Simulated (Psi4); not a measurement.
**wB97M-V/def2-SVP (core potential) run of CH4InN (SMILES C=[N][InH2])**

Aim: the vertical singlet–triplet gap of CH4InN at wB97M-V/def2-SVP (core potential), from 2 runs. 

The results are computed with Psi4 1.11.

1 further run of the same task is left out (set aside as unsound or not needed).

## 1. The structure to begin with

The species is CH4InN (7 atoms), meant as a singlet with charge 0. SMILES: `C=[N][InH2]`. Geometry: a GFN2-xTB relaxation, a rough one for these elements and not checked as a minimum.

Bond lengths: C1–N2 1.245 Å, N2–In3 2.150 Å, C1–H4 1.089 Å, C1–H5 1.113 Å, In3–H6 1.759 Å, In3–H7 1.754 Å. Angles: C1–N2–In3 110.1°, N2–C1–H4 120.2°, N2–C1–H5 124.6°, N2–In3–H6 107.3°, N2–In3–H7 128.6°, H4–C1–H5 115.2°, H6–In3–H7 124.0°.

## 2. The energy at wB97M-V/def2-SVP (core potential)

The input, input.in:

```
memory 1600 mb

molecule molecule1 {
  0 1
  C     -1.185940    -0.224940    -0.739030
  N     -0.064060    -0.750280    -0.865500
  In     1.297900     0.052580     0.591390
  H     -2.003450    -0.515420    -1.397340
  H     -1.440370     0.548940     0.019490
  H      0.411540     1.240190     1.538240
  H      2.984380    -0.351060     0.852730
  symmetry c1
}

set basis def2-SVP
set reference rks
set puream true
set e_convergence 1e-09
set d_convergence 1e-08
set scf_type pk
set dft_radial_points 99
set dft_spherical_points 590

energy("wb97m-v")
```

Launch:

```console
$ psi4 input.in input.out -n 1
```

input.out:

```text
[...]
    !!!  WARNING: ECP capability is in beta. Please check occupations closely.  !!!
[...]
  Running in c1 symmetry.
[...]
  Nuclear repulsion =  111.322679088715248
[...]
  Multiplicity = 1
[...]
  Nalpha       = 19
  Nbeta        = 19
[...]
    Number of basis functions: 74
[...]
   @RKS iter   1:  -284.97236250687541   -1.46585e+00   7.82995e-03 DIIS/ADIIS
[...]
   @RKS iter  12:  -285.14771801901958   -4.60432e-12   5.48690e-09 DIIS
[...]
    Orbital Energies [Eh]
    ---------------------
    Doubly Occupied:
       1A    -14.491688     2A    -10.392094     3A     -4.832462
       4A     -3.233758     5A     -3.221796     6A     -3.220798
       7A     -0.994804     8A     -0.896227     9A     -0.890780
      10A     -0.890056    11A     -0.885852    12A     -0.883389
      13A     -0.678158    14A     -0.578764    15A     -0.515900
      16A     -0.454678    17A     -0.426770    18A     -0.383914
      19A     -0.307675
[...]
  @RKS Final Energy:  -285.14771801901958
   => Energetics <=
    Nuclear Repulsion Energy =            111.3226790887152475
    One-Electron Energy =                -683.8292723661979835
    Two-Electron Energy =                 308.3125457434716168
    DFT Exchange-Correlation Energy =     -21.1015661518882887
    Empirical Dispersion Energy =           0.0000000000000000
    VV10 Nonlocal Energy =                  0.1478956668797896
    Total Energy =                       -285.1477180190195782
[...]
 Multipole Moments:
 ------------------------------------------------------------------------------------
     Multipole            Electronic (a.u.)      Nuclear  (a.u.)        Total (a.u.)
 ------------------------------------------------------------------------------------
 L = 1.  Multiply by 2.5417464519 to convert [e a0] to [Debye]
 Dipole X            :         29.3492968          -29.2473449            0.1019519
 Dipole Y            :          5.8983807           -5.5564345            0.3419462
 Dipole Z            :         18.6427513          -18.2195626            0.4231888
 Magnitude           :                                                    0.5535432
[...]
```

It took 3 min on 1 thread of Intel Xeon Platinum 8259CL at 2.50GHz (Skylake/Cascade Lake), shared host; peak memory 1.2 GiB.

## 3. The triplet at the same level

The input, input.dat:

```
memory 1600 MB

molecule system {
  0 3
  C     -1.185940    -0.224940    -0.739030
  N     -0.064060    -0.750280    -0.865500
  In     1.297900     0.052580     0.591390
  H     -2.003450    -0.515420    -1.397340
  H     -1.440370     0.548940     0.019490
  H      0.411540     1.240190     1.538240
  H      2.984380    -0.351060     0.852730
  units angstrom
  symmetry c1
  no_reorient
  no_com
}

set basis def2-SVP
set reference uks
set puream true
set e_convergence 1e-09
set d_convergence 1e-08
set scf_type pk
set dft_radial_points 99
set dft_spherical_points 590
set maxiter 200

energy('wb97m-v')
```

Launch:

```console
$ psi4 -i input.dat -o output.dat -n 1
```

output.dat:

```text
[...]
    !!!  WARNING: ECP capability is in beta. Please check occupations closely.  !!!
[...]
  Running in c1 symmetry.
[...]
  Nuclear repulsion =  111.322679088715248
[...]
  Multiplicity = 3
[...]
  Nalpha       = 20
  Nbeta        = 18
[...]
    Number of basis functions: 74
[...]
   @UKS iter   1:  -284.83571014541917   -1.29439e+00   7.36522e-03 DIIS/ADIIS
[...]
   @UKS iter  19:  -285.03201685265600   -7.67386e-12   5.62231e-09 DIIS
[...]
   @S^2 Observed:                2.004338019E+00
[...]
    Orbital Energies [Eh]
    ---------------------
    Alpha Occupied:
       1A    -14.602671     2A    -10.417428     3A     -4.818582
       4A     -3.213369     5A     -3.212588     6A     -3.207918
       7A     -1.076919     8A     -0.881798     9A     -0.877859
      10A     -0.876039    11A     -0.875521    12A     -0.870607
      13A     -0.738314    14A     -0.640729    15A     -0.572479
      16A     -0.506297    17A     -0.485348    18A     -0.408877
      19A     -0.376179    20A     -0.189563
    Alpha Virtual:
      21A      0.013056    22A      0.044746    23A      0.104378
      24A      0.129340    25A      0.164841    26A      0.194530
[...]
  @UKS Final Energy:  -285.03201685265600
   => Energetics <=
    Nuclear Repulsion Energy =            111.3226790887152475
    One-Electron Energy =                -683.1332067532814563
    Two-Electron Energy =                 307.6781191217841069
    DFT Exchange-Correlation Energy =     -21.0467476065611301
    Empirical Dispersion Energy =           0.0000000000000000
    VV10 Nonlocal Energy =                  0.1471392966871981
    Total Energy =                       -285.0320168526559996
[...]
 Multipole Moments:
 ------------------------------------------------------------------------------------
     Multipole            Electronic (a.u.)      Nuclear  (a.u.)        Total (a.u.)
 ------------------------------------------------------------------------------------
 L = 1.  Multiply by 2.5417464519 to convert [e a0] to [Debye]
 Dipole X            :        -38.1760013           37.1216666           -1.0543347
 Dipole Y            :          8.6710874           -8.6450624            0.0260250
 Dipole Z            :         -5.9548753            5.5550956           -0.3997797
 Magnitude           :                                                    1.1278842
[...]
```

It took 5.1 min on 1 thread of Intel Xeon Platinum 8259CL at 2.50GHz (Skylake/Cascade Lake), shared host; peak memory 1.2 GiB.

## 4. Results

Level: wB97M-V/def2-SVP (core potential).

| quantity | value |
| --- | --- |
| singlet: total energy | -285.14772 Eh |
| singlet: dipole moment | 1.41 D |
| singlet: HOMO energy | -8.37 eV |
| singlet: LUMO energy | -0.24 eV |
| singlet: HOMO–LUMO gap | 8.14 eV |
| triplet: total energy | -285.03202 Eh |
| triplet: dipole moment | 2.87 D |
| triplet: HOMO energy (highest over α and β) | -5.16 eV |
| triplet: LUMO energy (lowest over α and β) | -2.49 eV |
| triplet: ⟨S²⟩ | 2.004 |
| vertical energy of the triplet above the singlet | 3.148 eV |

At this shape the triplet lies 3.15 eV (304 kJ/mol) above the singlet.
